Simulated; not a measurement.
# Na4Au: further runs on a relaxed guess

The task, for Na4Au: compute bands, density of states and charges, tighten the relaxation and test it by its phonons.

Computed with an electronic-structure code (DFT PBE, scalar-relativistic, plane waves, PAW, unless a step's input says otherwise).

### 1 Starting point

It takes space group I222 (No. 23, orthorhombic). The conventional cell has a = 6.415 Å, b = 6.987 Å, c = 7.021 Å, α = 90.00°, β = 90.00°, γ = 90.00°. Around Na (site symmetry 1) lie 2 Au at 3.03 to 3.04 Å. Around Au (site symmetry 222) lie 8 Na at 3.03 to 3.04 Å.

As a file:

```
CELL_PARAMETERS angstrom
4.95271 -3.20756 0.01100
4.95271 3.20756 0.01100
-4.93926 0.00000 4.94138
ATOMIC_POSITIONS crystal
Na 0.57087 0.07451 0.14425
Na 0.42863 0.92520 0.49908
Na 0.07480 0.57137 0.50092
Na 0.92549 0.42913 0.85575
Au 0.00005 0.99995 0.00000
```

The cell was relaxed beforehand at this level, from a generated guess; it is a trial structure. At a tolerance of 0.05 Å it has space group I422 (No. 97); it has 31.47 Å³/atom, an uncorrected energy of -0.15 eV/atom over the elements.

### 2 Static run: bands, density of states and charges

input.yaml reads:

```yaml
crystal:
  lattice:
    - [4.9527092821, -3.2075582066, 0.0110044096]
    - [4.9527092821, 3.2075582066, 0.0110044096]
    - [-4.939256189, 0.0, 4.9413789945]
  atoms:
    - { symbol: Na, position: [0.5708701818, 0.0745136045, 0.1442538207] }
    - { symbol: Na, position: [0.4286327611, 0.9252044917, 0.4990845824] }
    - { symbol: Na, position: [0.0747955083, 0.5713672389, 0.5009154176] }
    - { symbol: Na, position: [0.9254863955, 0.4291298182, 0.8557461793] }
    - { symbol: Au, position: [4.77359e-05, 0.9999522641, 0.0] }
basis:
  ecutwfc: 420
kpoints:
  mp_grid: { grid: [8, 8, 8] }
  band_path:
    path:
      - [[0.0, 0.0, 0.0], [0.45869878, -0.45869878, 0.0]]
      - [[0.54130122, 0.45869878, 0.0], [0.5, 0.5, 0.0], [0.0, 0.0, 0.0], [0.0, 0.0, 0.5], [0.24998646, -0.24998646, 0.5]]
      - [[-0.24998646, -0.75001354, 0.5], [-0.5, -0.5, 0.5], [0.0, 0.0, 0.0]]
      - [[0.0, -0.5, 0.5], [0.0, 0.0, 0.0], [0.5, 0.0, 0.0]]
    npoints: 14
hamiltonian:
  xc: pbe
scf:
  occupations: { method: gaussian, width: 0.1 }
  n_extra_bands: 12
output:
  forces: true
  stress: true
  eigenvalues: true
  populations: true
  dos: { projected: true, de: 0.02, nscf_kmesh: { grid: [12, 12, 12] } }
  bader: true
  write_density: true
  write_potential: true
  elf: true
  volumetric_format: npy
```

Run with:

```bash
> dft run input.yaml --threads 1 --pin off --max-ram 2048MiB --backend cpu --events-out ev --progress --plain --runs-dir out
```

The program printed, cut to the lines that bear on the results:

```text
Warning: RAYON_NUM_THREADS=1 ignored (pool sized by the plan → 1); use --threads N
scf.n_extra_bands = 12 over 28 filled bands (N_el = 55.0): the run solves 40 bands
[...]
Pseudopotentials: kind: paw
Pseudopotential: Na, paw, valence charge 9, recommended cutoff 420 eV (normal), Na.paw
Pseudopotential: Au, paw, valence charge 19, recommended cutoff 420 eV (normal), Au.paw
Functional definition: PBE
[...]
Crystal: 5 atoms, lattice volume = 157.347 Å³
Basis set: ecut = 420 eV, 3071 PW (Γ), exchange–correlation on 80×80×96 points (8 copies of the dense FFT grid, shifted against one another)
Bands: 40, of which v1, the nominal top of the filled ones, is band 28 counted from 1 (27 counted from 0)
Symmetry: 2 space group operations
Space group: C2 (ITA 5), of the structure as read, at distance tolerance 5.4e-5 Å
k-points: 150 of 512 (time reversal used)
[...]
SCF iter   1: F=—  HF=-19095.744625 eV  |F-HF|=—  |Δ(HF+E_count)|=         —  Δρ=1.18e-3  dr2=1.52e-3  ethr=1.77e-3  ⟨swp⟩=8.7  Hψ=27593  notcnv=0  defer=281
[...]
SCF iter   6: F=-19095.745730 eV  HF=-19095.745730 eV  |F-HF|=2.57e-9  |Δ(HF+E_count)|=   5.27e-7  Δρ=6.37e-6  dr2=9.38e-8  ethr=1.82e-10  ⟨swp⟩=13.3  Hψ=43781  notcnv=0
[...]
NSCF: frozen V_eff on 130 k-points
NSCF: frozen V_eff on 476 k-points
SCF converged after 6 iterations
Free energy (F): -19095.745730 eV
[...]
E sigma→0 (E₀):  -19095.739836 eV
Entropy (-TS):   -0.011789 eV (-2.358 meV/atom)
Fermi energy:    3.784065 eV
[...]
--- Forces (eV/Å), atoms counted from 1 ---
  atom   1  Na     0.00150182    -0.00158171     0.00465123
  atom   2  Na     0.00418180     0.00166488    -0.00240386
  atom   3  Na    -0.00418180     0.00166488     0.00240386
  atom   4  Na    -0.00150182    -0.00158171    -0.00465123
  atom   5  Au    -0.00000000    -0.00015360    -0.00000000
[...]
--- Stress (GPa, compression-positive) ---
        0.002397      -0.000000      -0.005153
       -0.000000       0.001345       0.000000
       -0.005153       0.000000      -0.001032
  P = ⅓ Tr σ = 0.0009 GPa (0.009 kbar)
--- Band table (eV; the first three rows and the last of 150) ---
[...]
--- Löwdin populations: 5 sites ---
  site symbol       q [e]
     0     Na      8.8381
     1     Na      8.8381
     2     Na      8.8381
     3     Na      8.8381
     4     Au     19.4362
  spilling = 0.003842 (of n_electrons = 55.000000)
--- Bader charges: 5 sites ---
  site symbol  charge [e]  shift [e]
     0     Na      0.5478     0.0000
     1     Na      0.5459     0.0000
     2     Na      0.5459     0.0000
     3     Na      0.5479     0.0000
     4     Au     -2.1875     0.0000
  estimated error of the sums over rays = 3.9e-4 e
```

It took 3.2 min on 1 thread of Intel Xeon 6975P-C (Granite Rapids), shared host; peak memory 1.8 GiB.

By site:

```csv
atom,Löwdin electrons,Bader charge (e),Bader volume (Å³)
Na1,8.84,+0.55,19.7
Na2,8.84,+0.55,19.8
Na3,8.84,+0.55,19.8
Na4,8.84,+0.55,19.7
Au5,19.44,-2.19,78.4
```

The Löwdin counts miss 0.21 of the 55 electrons, which the atomic orbitals do not span, so they are no charges.

From bands.tsv, the levels nearest the Fermi level at the path's corners, in eV from the Fermi level:

```tsv
point	band 24	band 25	band 26	band 27	band 28	band 29	band 30	band 31
Γ	-3.81	-3.75	-3.69	0.58	1.71	1.73	2.24	2.98
C	-3.75	-3.75	-3.25	-0.46	-0.42	-0.06	0.14	1.15
C2	-3.75	-3.75	-3.25	-0.46	-0.42	-0.06	0.14	1.15
Y2	-3.75	-3.75	-3.23	-0.48	-0.45	0.12	0.17	0.84
Γ	-3.81	-3.75	-3.69	0.58	1.71	1.73	2.24	2.98
M2	-3.74	-3.71	-3.61	-1.88	1.22	1.28	1.35	2.52
D	-3.77	-3.72	-3.50	-0.88	-0.87	-0.62	3.97	4.02
D2	-3.77	-3.72	-3.50	-0.88	-0.87	-0.62	3.97	4.02
A	-3.74	-3.71	-3.61	-1.88	1.23	1.28	1.34	2.52
Γ	-3.81	-3.75	-3.69	0.58	1.71	1.73	2.24	2.98
L2	-3.76	-3.71	-3.52	-1.60	0.65	0.82	1.09	2.15
Γ	-3.81	-3.75	-3.69	0.58	1.71	1.73	2.24	2.98
V2	-3.76	-3.71	-3.52	-1.62	0.68	0.85	1.10	2.17
```

Counts of states by energy window (eV from the Fermi level), total and by projection:

```csv
from,to,total,Na 3s,Au 6s,Au 5d
-4,-3,11.36,0.55,0.98,9.78
-3,-2,0.00,0.00,0.00,0.00
-2,-1,1.43,1.23,0.12,0.01
-1,0,1.57,1.23,0.18,0.02
0,1,2.19,1.47,0.10,0.02
1,2,2.34,0.91,0.10,0.02
2,3,2.44,0.57,0.09,0.01
3,4,2.98,0.44,0.04,0.01
4,5,2.71,0.23,0.03,0.01
5,6,2.85,0.20,0.02,0.00
```

Below -4 eV lie 41 or so more states.

The maps below are laid out on this run's own conventional cell (a, b, c = 6.415, 6.987, 7.021 Å).

Density in a lattice plane of the grid's cell (edges 6.99 and 7.02 Å, at 0.248 of the third edge), which holds Na.

Ten even steps from ' ' (0.03 e/Å³) to '@' (17.25 e/Å³):
```
                                                
              ..::                              
            ..##@@==                            
            ::##@@==                            
              ..::                    ..::      
                                    ::%%@@==    
                                    ::##@@==    
                                      ..::      
                                                
                                                
                                                
        ::..                                    
      ==@@##::                                  
      ==@@%%::                                  
        ::..                    ::..            
                              ==@@##::          
                              ==@@##..          
                                ::..            
                                                
                                                
```
Columns run along the first of these edges and rows up along the second, over one cell in 24 and 20 even steps from the bottom left corner. Atoms in the plane (fractional): Na at (0.18, 0.32), Na at (0.68, 0.18), Na at (0.32, 0.82), Na at (0.82, 0.68).

ELF in the same plane.

Ten even steps from ' ' (0.02) to '@' (0.62):
```
======--..    ::--..    ::++++--::::::--========
======::  ..**@@@@%%==    --****++--::::::--====
====--..  ==@@**++%%%%..  ::++++--..        ..::
::----    ++@@**==%%%%..  ::==::    ..::--..    
  ::--..  ::%%@@@@@@==    ::--..  ::%%@@@@@@==  
  ::==::    ..::--..    ::----    ++@@**==%%%%..
  ::++++--..        ..::--==--..  ==@@**++%%%%..
  --****++--::::::----========::  ..**@@@@%%--  
::++++--::::::--==============--..    ::--..    
++--          ..--==============--..          --
::    ..--::    ..--==============--::::::--++++
    --%%@@@@**..  ::========----::::::--++****--
  ..%%%%++**@@==  ..--==--::..        ..--++++::
  ..%%%%==**@@++    ----::    ..--::..    ::==::
    ==@@@@@@%%::  ..--::    ==@@@@@@%%::  ..--::
::    ..--::..    ::==::  ..%%%%==**@@++    ----
==::..        ..--++++::  ..%%%%++**@@==  ..--==
======--::::::--++****--    ==%%@@@@**..  ::====
==========--::::::--++++::    ..--::    ..--====
========--..          --++--          ..--======
```
Columns run along the first of these edges and rows up along the second, over one cell in 24 and 20 even steps from the bottom left corner. Atoms in the plane (fractional): Na at (0.18, 0.32), Na at (0.68, 0.18), Na at (0.32, 0.82), Na at (0.82, 0.68).

Both are smooth fields of the valence electrons: close to the nuclei they are not physical.

The highest ELF values outside the cores: 0.53 between the atoms, 2.4 Å from Na.

(Part 1 of 2 ends here.)
